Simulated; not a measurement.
# Ga2SbAs: under pressure, part 3 of 4

Aim: for Ga2SbAs, put it under pressure.

DFT PBEsol, scalar-relativistic, plane waves, PAW. The steps go on from the part before. The cell was made up by rule, so the compound may not exist in this form.

## 4. Relaxing at 25 GPa

At a set pressure the run lowers the enthalpy E + PV, so the energy alone may rise along the way.

Changes to input.yaml since step 3:

```diff
@@ -19,5 +19,9 @@
 output:
+  forces: true
+  stress: true
   eigenvalues: true
-phonons:
-  method: dfpt
-  eigenvectors: true
+relax:
+  adjacent_minimum: "off"
+  f_tol: 0.001
+  max_steps: 60
+  cell: { stress_tol: 0.02, p_target: 25.0 }
```

Run with:

```bash
dft run input.yaml --threads 2 --pin off --max-ram 6144MiB --backend cpu --events-out ev --progress --plain --runs-dir out
```

Output:

```text
Warning: RAYON_NUM_THREADS=2 ignored (pool sized by the plan → 2); use --threads N
basis.fft_grid_basis auto: the FFT boxes are laid along the combinations [[1, 0, -1], [0, 1, -1], [0, 0, 1]] of the cell's own vectors, 4.016, 4.016 and 6.981 Å long. The dense box has 27×27×48 points. Along the cell's own vectors, as sized, it would have 48×48×48, 3.16 times as many. Of the 6 symmetry operations that the crystal satisfies within crystal.symmetry.tolerance (time reversal apart; of a slab, those that keep its plane) the dense box along the cell's own vectors carries 6, and the one as laid loses 4 of those. basis.fft_grid_basis: typed keeps the cell's own vectors: state it where this run's energies or levels are differenced outside the engine with another run's, or held beside a run that keeps those vectors.
band count auto-derived: 35 (N_el = 56.0; filled up to band 28; 34 by the electrons, moments and atoms)
[... 8 set-up lines as earlier in the session ...]
Crystal: 4 atoms, lattice volume = 91.987 Å³
Basis set: ecut = 420 eV, 1781 PW (Γ), FFT grids on a1−a3, a2−a3, a3, exchange–correlation on 54×54×96 points (8 copies of the dense FFT grid, shifted against one another)
Bands: 35, of which v1, the nominal top of the filled ones, is band 28 counted from 1 (27 counted from 0)
[... 1 set-up line as earlier in the session ...]
Space group: R3m (ITA 160), of the structure as read, at distance tolerance 4.5e-5 Å
k-points: 189 of 1728 (time reversal used)
[... 13 set-up lines as earlier in the session ...]
SCF iter   1: F=—  HF=-18708.031850 eV  |F-HF|=—  |Δ(HF+E_count)|=         —  Δρ=3.26e-3  dr2=1.88e-2  ethr=1.77e-3  ⟨swp⟩=6.2  Hψ=26600  notcnv=0
preconditioner: auto → Kerker (q_TF=auto, 2.512 Å⁻¹)  [metal: Δε(μ)=0.125 eV  Ē_g=14.988 eV  σ=0.150 eV  W_gap=0.21  n_scr=28 (ndim 8)  ℏωp=23.2 eV  f_vac=0.056  D(μ)=0.13/eV (n_scr^D=0)]
SCF iter   2: F=—  HF=-18708.024246 eV  |F-HF|=—  |Δ(HF+E_count)|=   7.60e-3  Δρ=2.22e-3  dr2=8.73e-3  ethr=3.36e-5  ⟨swp⟩=2.9  Hψ=13422  notcnv=0
SCF iter   3: F=—  HF=-18708.022462 eV  |F-HF|=—  |Δ(HF+E_count)|=   1.78e-3  Δρ=9.23e-4  dr2=1.66e-3  ethr=1.56e-5  ⟨swp⟩=2.0  Hψ=10942  notcnv=0
SCF iter   4: F=—  HF=-18708.022095 eV  |F-HF|=—  |Δ(HF+E_count)|=   3.67e-4  Δρ=4.60e-4  dr2=5.78e-4  ethr=2.96e-6  ⟨swp⟩=2.0  Hψ=11789  notcnv=0
SCF iter   5: F=—  HF=-18708.022060 eV  |F-HF|=—  |Δ(HF+E_count)|=   3.42e-5  Δρ=3.16e-4  dr2=1.78e-4  ethr=1.03e-6  ⟨swp⟩=2.0  Hψ=9961  notcnv=0
SCF iter   6: F=—  HF=-18708.022034 eV  |F-HF|=—  |Δ(HF+E_count)|=   2.63e-5  Δρ=1.11e-4  dr2=3.00e-5  ethr=3.18e-7  ⟨swp⟩=2.0  Hψ=10014  notcnv=0
SCF iter   7: F=—  HF=-18708.022031 eV  |F-HF|=—  |Δ(HF+E_count)|=   3.47e-6  Δρ=4.84e-5  dr2=6.57e-6  ethr=5.35e-8  ⟨swp⟩=2.0  Hψ=10024  notcnv=0
SCF iter   8: F=—  HF=-18708.022029 eV  |F-HF|=—  |Δ(HF+E_count)|=   1.49e-6  Δρ=4.25e-5  dr2=2.22e-6  ethr=1.17e-8  ⟨swp⟩=2.0  Hψ=11905  notcnv=0
SCF iter   9: F=—  HF=-18708.022029 eV  |F-HF|=—  |Δ(HF+E_count)|=   5.09e-7  Δρ=1.32e-5  dr2=3.53e-7  ethr=3.96e-9  ⟨swp⟩=2.0  Hψ=11914  notcnv=0
SCF iter  10: F=—  HF=-18708.022029 eV  |F-HF|=—  |Δ(HF+E_count)|=   1.20e-7  Δρ=1.26e-5  dr2=1.44e-7  ethr=1.79e-10  ⟨swp⟩=6.3  Hψ=31321  notcnv=0
SCF iter  11: F=-18708.022029 eV  HF=-18708.022029 eV  |F-HF|=7.97e-10  |Δ(HF+E_count)|=   8.53e-8  Δρ=3.49e-6  dr2=1.68e-8  ethr=1.79e-10  ⟨swp⟩=5.3  Hψ=23545  notcnv=0
SCF 1 converged in 11 iterations: F = -18708.022029 eV  dr2 = 1.68e-8
relax step   1: F+E_penalty+E_count = -18708.02202861 eV  Δ(F+E_penalty+E_count) = +0.000e0 eV  max|allowed force component| = 6.097e-4 eV/Å  Δτ_max = 0.0000 Å  P = +7.997 GPa  Ω = 91.987 Å³  (11 SCF iters, dr2 threshold 1.00e-7 eV, accepted)
Crystal: 4 atoms, lattice volume = 79.232 Å³
Basis set: ecut = 420 eV, 1527 PW (Γ), FFT grids on a1−a3, a2−a3, a3, exchange–correlation on 54×54×96 points (8 copies of the dense FFT grid, shifted against one another)
[... 2 set-up lines as earlier in the session ...]
iter 1 solved again at ethr=6.87e-5 eV; its pass at ethr=3.10e-3 eV (dr2=3.85e-2 eV) is discarded
SCF iter   1: F=—  HF=-18706.713151 eV  |F-HF|=—  |Δ(HF+E_count)|=         —  Δρ=7.09e-3  dr2=3.89e-2  ethr=6.87e-5  ⟨swp⟩=1.1  Hψ=32695  notcnv=0
preconditioner: auto → Kerker (q_TF=auto, 2.575 Å⁻¹)  [metal: Δε(μ)=0.190 eV  Ē_g=15.771 eV  σ=0.150 eV  W_gap=0.29  n_scr=28 (ndim 8)  ℏωp=25.0 eV  f_vac=0.006  D(μ)=0.14/eV (n_scr^D=0)]
SCF iter   2: F=—  HF=-18706.711101 eV  |F-HF|=—  |Δ(HF+E_count)|=   2.05e-3  Δρ=4.64e-3  dr2=2.00e-2  ethr=6.87e-5  ⟨swp⟩=1.0  Hψ=6615  notcnv=0
SCF iter   3: F=—  HF=-18706.708609 eV  |F-HF|=—  |Δ(HF+E_count)|=   2.49e-3  Δρ=1.08e-3  dr2=1.70e-3  ethr=3.58e-5  ⟨swp⟩=2.3  Hψ=11210  notcnv=0
SCF iter   4: F=—  HF=-18706.708585 eV  |F-HF|=—  |Δ(HF+E_count)|=   2.40e-5  Δρ=5.55e-4  dr2=5.44e-4  ethr=3.04e-6  ⟨swp⟩=2.0  Hψ=11852  notcnv=0
SCF iter   5: F=—  HF=-18706.708543 eV  |F-HF|=—  |Δ(HF+E_count)|=   4.20e-5  Δρ=1.97e-4  dr2=6.85e-5  ethr=9.72e-7  ⟨swp⟩=2.0  Hψ=11912  notcnv=0
SCF iter   6: F=—  HF=-18706.708553 eV  |F-HF|=—  |Δ(HF+E_count)|=   1.03e-5  Δρ=1.46e-4  dr2=2.53e-5  ethr=1.22e-7  ⟨swp⟩=2.0  Hψ=10021  notcnv=0
SCF iter   7: F=—  HF=-18706.708541 eV  |F-HF|=—  |Δ(HF+E_count)|=   1.26e-5  Δρ=6.21e-5  dr2=1.19e-5  ethr=4.52e-8  ⟨swp⟩=2.0  Hψ=9985  notcnv=0
SCF iter   8: F=—  HF=-18706.708538 eV  |F-HF|=—  |Δ(HF+E_count)|=   2.78e-6  Δρ=3.02e-5  dr2=3.08e-6  ethr=2.13e-8  ⟨swp⟩=3.0  Hψ=10100  notcnv=0
SCF iter   9: F=-18706.708537 eV  HF=-18706.708537 eV  |F-HF|=2.66e-7  |Δ(HF+E_count)|=   6.03e-7  Δρ=1.31e-5  dr2=3.25e-7  ethr=7.14e-10  ⟨swp⟩=3.4  Hψ=26819  notcnv=0
SCF 2 converged in 9 iterations: F = -18706.708537 eV  dr2 = 3.25e-7
relax step   2: F+E_penalty+E_count = -18706.70853691 eV  Δ(F+E_penalty+E_count) = +1.313e0 eV  max|allowed force component| = 6.420e-1 eV/Å  Δτ_max = 0.0200 Å  P = +27.114 GPa  Ω = 79.232 Å³  energy of the carried Pulay correction = +3.163e-3 eV  (9 SCF iters, dr2 threshold 4.00e-7 eV, accepted)
Crystal: 4 atoms, lattice volume = 80.374 Å³
Basis set: ecut = 420 eV, 1545 PW (Γ), FFT grids on a1−a3, a2−a3, a3, exchange–correlation on 54×54×96 points (8 copies of the dense FFT grid, shifted against one another)
iter 1 solved again at ethr=9.56e-6 eV; its pass at ethr=3.10e-3 eV (dr2=5.35e-3 eV) is discarded
SCF iter   1: F=—  HF=-18706.913599 eV  |F-HF|=—  |Δ(HF+E_count)|=         —  Δρ=2.64e-3  dr2=5.40e-3  ethr=9.56e-6  ⟨swp⟩=1.5  Hψ=31685  notcnv=0
preconditioner: auto → Kerker (q_TF=auto, 2.569 Å⁻¹)  [metal: Δε(μ)=0.115 eV  Ē_g=15.685 eV  σ=0.150 eV  W_gap=0.18  n_scr=28 (ndim 8)  ℏωp=24.9 eV  f_vac=0.024  D(μ)=0.19/eV (n_scr^D=0)]
SCF iter   2: F=—  HF=-18706.913081 eV  |F-HF|=—  |Δ(HF+E_count)|=   5.18e-4  Δρ=1.47e-3  dr2=2.38e-3  ethr=9.56e-6  ⟨swp⟩=1.0  Hψ=6615  notcnv=0
SCF iter   3: F=—  HF=-18706.912727 eV  |F-HF|=—  |Δ(HF+E_count)|=   3.54e-4  Δρ=3.47e-4  dr2=2.79e-4  ethr=4.24e-6  ⟨swp⟩=3.0  Hψ=10920  notcnv=0
SCF iter   4: F=—  HF=-18706.912673 eV  |F-HF|=—  |Δ(HF+E_count)|=   5.40e-5  Δρ=2.32e-4  dr2=1.00e-4  ethr=4.98e-7  ⟨swp⟩=2.0  Hψ=9070  notcnv=0
SCF iter   5: F=—  HF=-18706.912643 eV  |F-HF|=—  |Δ(HF+E_count)|=   2.96e-5  Δρ=7.83e-5  dr2=2.42e-5  ethr=1.79e-7  ⟨swp⟩=2.0  Hψ=9062  notcnv=0
SCF iter   6: F=—  HF=-18706.912639 eV  |F-HF|=—  |Δ(HF+E_count)|=   4.43e-6  Δρ=3.99e-5  dr2=3.42e-6  ethr=4.31e-8  ⟨swp⟩=2.0  Hψ=7466  notcnv=0
SCF iter   7: F=—  HF=-18706.912638 eV  |F-HF|=—  |Δ(HF+E_count)|=   5.70e-7  Δρ=2.36e-5  dr2=6.21e-7  ethr=6.10e-9  ⟨swp⟩=2.0  Hψ=10023  notcnv=0
SCF iter   8: F=-18706.912638 eV  HF=-18706.912638 eV  |F-HF|=1.54e-7  |Δ(HF+E_count)|=   2.81e-7  Δρ=1.07e-5  dr2=2.19e-7  ethr=7.14e-10  ⟨swp⟩=6.6  Hψ=28231  notcnv=0
SCF 3 converged in 8 iterations: F = -18706.912638 eV  dr2 = 2.19e-7
relax step   3: F+E_penalty+E_count = -18706.91263753 eV  Δ(F+E_penalty+E_count) = -2.041e-1 eV  max|allowed force component| = 7.421e-2 eV/Å  Δτ_max = 0.0333 Å  P = +24.527 GPa  Ω = 80.374 Å³  energy of the carried Pulay correction = +2.859e-3 eV  (8 SCF iters, dr2 threshold 4.00e-7 eV, accepted)
Crystal: 4 atoms, lattice volume = 80.100 Å³
iter 1 solved again at ethr=2.72e-7 eV; its pass at ethr=3.10e-3 eV (dr2=1.52e-4 eV) is discarded
SCF iter   1: F=—  HF=-18706.870959 eV  |F-HF|=—  |Δ(HF+E_count)|=         —  Δρ=4.49e-4  dr2=1.57e-4  ethr=2.72e-7  ⟨swp⟩=2.9  Hψ=31485  notcnv=0
preconditioner: auto → Kerker (q_TF=auto, 2.570 Å⁻¹)  [metal: Δε(μ)=0.115 eV  Ē_g=15.694 eV  σ=0.150 eV  W_gap=0.19  n_scr=28 (ndim 8)  ℏωp=24.9 eV  f_vac=0.021  D(μ)=0.21/eV (n_scr^D=0)]
SCF iter   2: F=—  HF=-18706.870942 eV  |F-HF|=—  |Δ(HF+E_count)|=   1.68e-5  Δρ=2.67e-4  dr2=8.18e-5  ethr=2.72e-7  ⟨swp⟩=1.0  Hψ=6615  notcnv=0
SCF iter   3: F=—  HF=-18706.870926 eV  |F-HF|=—  |Δ(HF+E_count)|=   1.57e-5  Δρ=6.64e-5  dr2=1.47e-5  ethr=1.46e-7  ⟨swp⟩=3.0  Hψ=11530  notcnv=0
SCF iter   4: F=—  HF=-18706.870923 eV  |F-HF|=—  |Δ(HF+E_count)|=   3.04e-6  Δρ=5.05e-5  dr2=6.29e-6  ethr=2.62e-8  ⟨swp⟩=2.0  Hψ=10692  notcnv=0
SCF iter   5: F=—  HF=-18706.870921 eV  |F-HF|=—  |Δ(HF+E_count)|=   1.59e-6  Δρ=1.87e-5  dr2=9.45e-7  ethr=1.12e-8  ⟨swp⟩=2.0  Hψ=10019  notcnv=0
SCF iter   6: F=-18706.870921 eV  HF=-18706.870921 eV  |F-HF|=1.32e-7  |Δ(HF+E_count)|=   2.41e-7  Δρ=1.01e-5  dr2=1.56e-7  ethr=7.14e-10  ⟨swp⟩=6.2  Hψ=28946  notcnv=0
SCF 4 converged in 6 iterations: F = -18706.870921 eV  dr2 = 1.56e-7
relax step   4: F+E_penalty+E_count = -18706.87092105 eV  Δ(F+E_penalty+E_count) = +4.172e-2 eV  max|allowed force component| = 1.059e-2 eV/Å  Δτ_max = 0.0065 Å  P = +24.995 GPa  Ω = 80.100 Å³  energy of the carried Pulay correction = +2.931e-3 eV  (6 SCF iters, dr2 threshold 4.00e-7 eV, accepted)
Crystal: 4 atoms, lattice volume = 80.097 Å³
iter 1 solved again at ethr=1.22e-9 eV; its pass at ethr=3.10e-3 eV (dr2=6.83e-7 eV) is discarded
SCF iter   1: F=—  HF=-18706.870451 eV  |F-HF|=—  |Δ(HF+E_count)|=         —  Δρ=3.56e-5  dr2=7.38e-7  ethr=1.22e-9  ⟨swp⟩=2.9  Hψ=30733  notcnv=0
preconditioner: auto → Kerker (q_TF=auto, 2.570 Å⁻¹)  [metal: Δε(μ)=0.115 eV  Ē_g=15.695 eV  σ=0.150 eV  W_gap=0.19  n_scr=28 (ndim 8)  ℏωp=24.9 eV  f_vac=0.021  D(μ)=0.22/eV (n_scr^D=0)]
SCF iter   2: F=—  HF=-18706.870450 eV  |F-HF|=—  |Δ(HF+E_count)|=   5.63e-7  Δρ=2.07e-5  dr2=3.34e-7  ethr=1.22e-9  ⟨swp⟩=2.0  Hψ=11897  notcnv=0
SCF iter   3: F=—  HF=-18706.870450 eV  |F-HF|=—  |Δ(HF+E_count)|=   2.70e-8  Δρ=6.18e-6  dr2=6.54e-8  ethr=5.97e-10  ⟨swp⟩=2.2  Hψ=9744  notcnv=0
SCF iter   4: F=—  HF=-18706.870450 eV  |F-HF|=—  |Δ(HF+E_count)|=   2.21e-8  Δρ=3.07e-6  dr2=1.90e-8  ethr=1.17e-10  ⟨swp⟩=2.0  Hψ=10020  notcnv=0
SCF iter   5: F=-18706.870450 eV  HF=-18706.870450 eV  |F-HF|=4.95e-9  |Δ(HF+E_count)|=   2.31e-9  Δρ=1.32e-6  dr2=5.18e-9  ethr=1.25e-11  ⟨swp⟩=4.4  Hψ=23409  notcnv=0
SCF 5 converged in 5 iterations: F = -18706.870450 eV  dr2 = 5.18e-9
relax step   5: F+E_penalty+E_count = -18706.87045038 eV  Δ(F+E_penalty+E_count) = +4.707e-4 eV  max|allowed force component| = 2.300e-3 eV/Å  Δτ_max = 0.0006 Å  P = +24.998 GPa  Ω = 80.097 Å³  energy of the carried Pulay correction = +2.931e-3 eV  (5 SCF iters, dr2 threshold 7.01e-9 eV, accepted)
Crystal: 4 atoms, lattice volume = 80.096 Å³
iter 1 solved again at ethr=8.66e-11 eV; its pass at ethr=3.10e-3 eV (dr2=4.85e-8 eV) is discarded
SCF iter   1: F=—  HF=-18706.870337 eV  |F-HF|=—  |Δ(HF+E_count)|=         —  Δρ=1.02e-5  dr2=4.97e-8  ethr=8.66e-11  ⟨swp⟩=3.0  Hψ=30717  notcnv=0
SCF iter   2: F=—  HF=-18706.870337 eV  |F-HF|=—  |Δ(HF+E_count)|=   4.95e-7  Δρ=5.67e-6  dr2=2.03e-8  ethr=8.66e-11  ⟨swp⟩=1.0  Hψ=6615  notcnv=0
SCF iter   3: F=—  HF=-18706.870337 eV  |F-HF|=—  |Δ(HF+E_count)|=   2.81e-9  Δρ=1.61e-6  dr2=3.91e-9  ethr=3.62e-11  ⟨swp⟩=2.0  Hψ=11318  notcnv=0
SCF iter   4: F=—  HF=-18706.870337 eV  |F-HF|=—  |Δ(HF+E_count)|=   1.62e-9  Δρ=8.09e-7  dr2=1.11e-9  ethr=6.99e-12  ⟨swp⟩=2.0  Hψ=11901  notcnv=0
SCF iter   5: F=-18706.870337 eV  HF=-18706.870337 eV  |F-HF|=2.04e-10  |Δ(HF+E_count)|=  1.46e-10  Δρ=2.89e-7  dr2=1.78e-10  ethr=1.00e-12  ⟨swp⟩=4.9  Hψ=23732  notcnv=0
SCF 6 converged in 5 iterations: F = -18706.870337 eV  dr2 = 1.78e-10
relax step   6: F+E_penalty+E_count = -18706.87033658 eV  Δ(F+E_penalty+E_count) = +1.138e-4 eV  max|allowed force component| = 2.069e-4 eV/Å  Δτ_max = 0.0002 Å  P = +25.000 GPa  Ω = 80.096 Å³  energy of the carried Pulay correction = +2.932e-3 eV  (5 SCF iters, dr2 threshold 3.31e-10 eV, accepted)
Basis set: ecut = 420 eV, 1545 PW (Γ), FFT grids on a1−a3, a2−a3, a3, exchange–correlation on 54×54×90 points (8 copies of the dense FFT grid, shifted against one another)
[... 1 set-up line as earlier in the session ...]
iter 1 solved again at ethr=1.40e-7 eV; its pass at ethr=3.10e-3 eV (dr2=7.83e-5 eV) is discarded
SCF iter   1: F=—  HF=-18706.867540 eV  |F-HF|=—  |Δ(HF+E_count)|=         —  Δρ=1.45e-4  dr2=4.35e-6  ethr=1.40e-7  ⟨swp⟩=2.9  Hψ=43243  notcnv=0
SCF iter   2: F=—  HF=-18706.867540 eV  |F-HF|=—  |Δ(HF+E_count)|=   5.40e-8  Δρ=1.29e-4  dr2=5.68e-6  ethr=7.76e-9  ⟨swp⟩=2.1  Hψ=11820  notcnv=0
SCF iter   3: F=—  HF=-18706.867540 eV  |F-HF|=—  |Δ(HF+E_count)|=   2.19e-7  Δρ=3.20e-5  dr2=3.59e-7  ethr=7.76e-9  ⟨swp⟩=2.0  Hψ=9151  notcnv=0
SCF iter   4: F=—  HF=-18706.867540 eV  |F-HF|=—  |Δ(HF+E_count)|=   6.41e-7  Δρ=7.39e-6  dr2=4.68e-8  ethr=6.41e-10  ⟨swp⟩=2.0  Hψ=9993  notcnv=0
SCF iter   5: F=—  HF=-18706.867540 eV  |F-HF|=—  |Δ(HF+E_count)|=   2.95e-8  Δρ=3.73e-6  dr2=1.02e-8  ethr=8.36e-11  ⟨swp⟩=2.0  Hψ=11919  notcnv=0
SCF iter   6: F=—  HF=-18706.867540 eV  |F-HF|=—  |Δ(HF+E_count)|=   7.49e-9  Δρ=1.08e-6  dr2=1.08e-9  ethr=1.82e-11  ⟨swp⟩=2.0  Hψ=11910  notcnv=0
SCF iter   7: F=—  HF=-18706.867540 eV  |F-HF|=—  |Δ(HF+E_count)|=  4.37e-11  Δρ=4.12e-7  dr2=2.62e-10  ethr=1.94e-12  ⟨swp⟩=2.0  Hψ=10015  notcnv=0
SCF iter   8: F=—  HF=-18706.867540 eV  |F-HF|=—  |Δ(HF+E_count)|=  9.46e-11  Δρ=2.39e-7  dr2=9.09e-11  ethr=1.00e-12  ⟨swp⟩=2.0  Hψ=8505  notcnv=0
SCF iter   9: F=—  HF=-18706.867540 eV  |F-HF|=—  |Δ(HF+E_count)|=  7.28e-12  Δρ=6.69e-8  dr2=1.37e-11  ethr=1.00e-12  ⟨swp⟩=1.0  Hψ=6615  notcnv=0
SCF iter  10: F=-18706.867540 eV  HF=-18706.867540 eV  |F-HF|=7.28e-12  |Δ(HF+E_count)|=    0.00e0  Δρ=2.61e-8  dr2=1.75e-12  ethr=1.00e-12  ⟨swp⟩=5.9  Hψ=26076  notcnv=0
SCF 7 converged in 10 iterations: F = -18706.867540 eV  dr2 = 1.75e-12
relax step   7: F+E_penalty+E_count = -18706.86753956 eV  Δ(F+E_penalty+E_count) = +2.797e-3 eV  max|allowed force component| = 3.056e-4 eV/Å  Δτ_max = 0.0000 Å  P = +24.991 GPa  Ω = 80.096 Å³  stress off target by 9.73e-3 GPa  SCF on the basis re-selected at this cell (its energy is not comparable with the rows above)  (10 SCF iters)
basis re-selected at this cell: Δ(F+E_penalty+E_count) = +2.797e-3 eV, ΔP = -0.009 GPa vs the last step (what re-selecting the basis moved, of the pressure what is left beyond the Pulay correction that the steps carried, after the strain that the cell walked since its last selection, with what the two solves' SCF thresholds leave and, on support functions, any second-order correction that the steps lacked; it is no measure of the basis error at this ecutwfc). The dense FFT grid was sized anew with the basis: this SCF ran on 27×27×45 points, the steps before it on 27×27×48, so part of this shift can come from that change (see relax.cell in the input reference). This SCF's stress stands 9.73e-3 GPa from its target on what of the cell is left free (relax.cell.stress_tol is 2.00e-2 GPa) and its largest allowed force component is 3.06e-4 eV/Å (relax.f_tol is 1.00e-3 eV/Å): within both
SCF converged after 10 iterations
Free energy (F): -18706.867540 eV
Harris-Foulkes:  -18706.867540 eV  (|F-HF|=7.28e-12)
Internal energy: -18706.848995 eV  (E = F + TS)
E sigma→0 (E₀):  -18706.858267 eV
Entropy (-TS):   -0.018544 eV (-4.636 meV/atom)
Fermi energy:    11.857188 eV
--- Per-component energies (eV) ---
  E_band       = -413.871011
  E_kinetic    = 558.463545
  E_local      = -7172.220458  (includes V_loc(G=0)·N_el)
  E_nonlocal   = 548.088481
  E_hartree    = 3518.198538
  E_xc         = -361.292889
  E_vxc        = -302.658052  (∫ρ·V_xc dr)
  E_paw        = -10189.798091  (= ΣΔE_a)
  E_vpaw       = -1081.941355  (= ΣTr[D̂ρ^β])
  E_aug_tail   = -0.000226  (compensation charges beyond the density's cutoff)
  E_ewald      = -5611.312136
  E_core_change = 3.024241  (= ΣΔE_core)
  E_smearing   = -0.018544  (= −TS)
  E_closure    = -0.000000  (closes the sum)
  Σ components = -18706.867540   (vs F -18706.867540, Δ=0.00e0)
--- Forces (eV/Å), atoms counted from 1 ---
  atom   1  Ga     0.00000000     0.00000000     0.00030562
  atom   2  Ga     0.00000000    -0.00000000    -0.00021219
  atom   3  Sb    -0.00000000    -0.00000000    -0.00028335
  atom   4  As    -0.00000000    -0.00000000     0.00019005
  max |Σ_I F_I| component: 1.21e-7 eV/Å
--- Stress (GPa, compression-positive) ---
       24.990273       0.000000       0.000000
        0.000000      24.990273       0.000000
        0.000000       0.000000      24.991526
  P = ⅓ Tr σ = 24.9907 GPa (249.907 kbar)
--- Band table (eV; the first three rows and the last of 189) ---
  k-point 0: bands = ["-24.5779", "-24.5779", "-24.5742", "-24.5555", "-24.5555", "-17.3866", "-17.3797", "-17.3797", "-17.3254", "-17.3254", "-4.3859", "-4.2806", "-4.2806", "-4.1664", "-4.1664", "-3.9867", "-3.8632", "-3.8632", "-3.7799", "-3.7799", "-2.7326", "-0.0752", "3.3936", "9.6161", "9.6161", "11.3178", "11.9517", "11.9517", "12.0833", "14.1865", "14.6094", "14.6094", "14.8510", "15.7012", "15.7012"]
  k-point 1: bands = ["-24.5780", "-24.5778", "-24.5741", "-24.5556", "-24.5555", "-17.3858", "-17.3800", "-17.3790", "-17.3257", "-17.3247", "-4.3892", "-4.2816", "-4.2770", "-4.1686", "-4.1662", "-3.9809", "-3.8701", "-3.8610", "-3.7817", "-3.7800", "-2.6422", "-0.0048", "3.4682", "8.8442", "9.4720", "10.9960", "11.1428", "11.6101", "12.7702", "14.3020", "14.5822", "15.0145", "15.2507", "15.8025", "16.0333"]
  k-point 2: bands = ["-24.5781", "-24.5774", "-24.5738", "-24.5557", "-24.5554", "-17.3846", "-17.3800", "-17.3770", "-17.3264", "-17.3227", "-4.4002", "-4.2810", "-4.2672", "-4.1740", "-4.1655", "-3.9682", "-3.8859", "-3.8554", "-3.7867", "-3.7799", "-2.3780", "0.2007", "3.6692", "7.5511", "9.1279", "9.4309", "10.6150", "10.9450", "13.3598", "14.1897", "14.7794", "15.5154", "15.8814", "16.8742", "17.0068"]
  k-point 188: bands = ["-24.5779", "-24.5779", "-24.5742", "-24.5555", "-24.5555", "-17.3865", "-17.3798", "-17.3798", "-17.3254", "-17.3254", "-4.3883", "-4.2798", "-4.2798", "-4.1648", "-4.1648", "-3.9933", "-3.8656", "-3.8656", "-3.7801", "-3.7801", "-2.2729", "-1.2048", "6.4869", "6.8070", "9.7865", "9.7865", "11.3724", "11.3724", "12.3435", "14.3302", "15.4809", "15.4809", "16.0364", "16.0364", "17.5589"]
--- Relaxed structure (6 steps of the walk, 6 accepted, 1 SCFs on fresh bases) ---
  F+E_penalty+E_count = -18706.86753956 eV   max|allowed force component| = 3.056e-4 eV/Å   (the final SCF, on the basis selected at the relaxed cell)
  cell:  # Å, volume = 80.0962 Å³
    - [1.9128385046951346, 1.1043778256020171, 6.319236248157305]
    - [-1.9128385046951346, 1.1043778256020171, 6.319236248157305]
    - [-4.4522184916671146e-33, -2.2087556512040334, 6.319236248157305]
  atoms:
    - { symbol: Ga, position: [-0.00672678438870742, -0.00672678438870742, -0.00672678438870742] }
    - { symbol: Ga, position: [0.5057778927101957, 0.5057778927101957, 0.5057778927101957] }
    - { symbol: Sb, position: [0.3772811465941476, 0.3772811465941476, 0.3772811465941476] }
    - { symbol: As, position: [0.8736677550843639, 0.8736677550843639, 0.873667755084364] }
```

Wall time 4.2 min (2 threads of Arm Neoverse V2, shared host); peak memory 0.73 GiB.

Relaxation path:

| step | energy from step 1 (eV/cell) | largest force component (eV/Å) | pressure (GPa) | volume (Å³) |
| --- | --- | --- | --- | --- |
| 1 | 0.0000 | 0.0006 | 8.00 | 91.99 |
| 2 | 1.3135 | 0.6420 | 27.11 | 79.23 |
| 3 | 1.1094 | 0.0742 | 24.53 | 80.37 |
| 4 | 1.1511 | 0.0106 | 24.99 | 80.10 |
| 5 | 1.1516 | 0.0023 | 25.00 | 80.10 |
| 6 | 1.1517 | 0.0002 | 25.00 | 80.10 |
| 7 | 1.1545 | 0.0003 | 24.99 | 80.10 |

Step 1 is the start. Step 7 repeats the geometry before it on a plane-wave basis chosen anew for that cell, so its energy need not be comparable with the rows above.

Lengths and angles in the start's conventional setting:

«Before» is this run's own start.

|  | before | after | change |
| --- | --- | --- | --- |
| a (Å) | 4.016 | 3.826 | -4.8 % |
| b (Å) | 4.016 | 3.826 | -4.8 % |
| c (Å) | 19.753 | 18.958 | -4.0 % |
| volume (Å³/atom) | 23.00 | 20.02 | -12.9 % |
| shortest distance (Å) | 2.370 | 2.267 | -4.3 % |
| space group (0.01 Å) | R3m | R3m | same |

Forces and stress were held to the start's 6 operations: a distortion of lower symmetry was not tested.

[end of part 3 of 4]
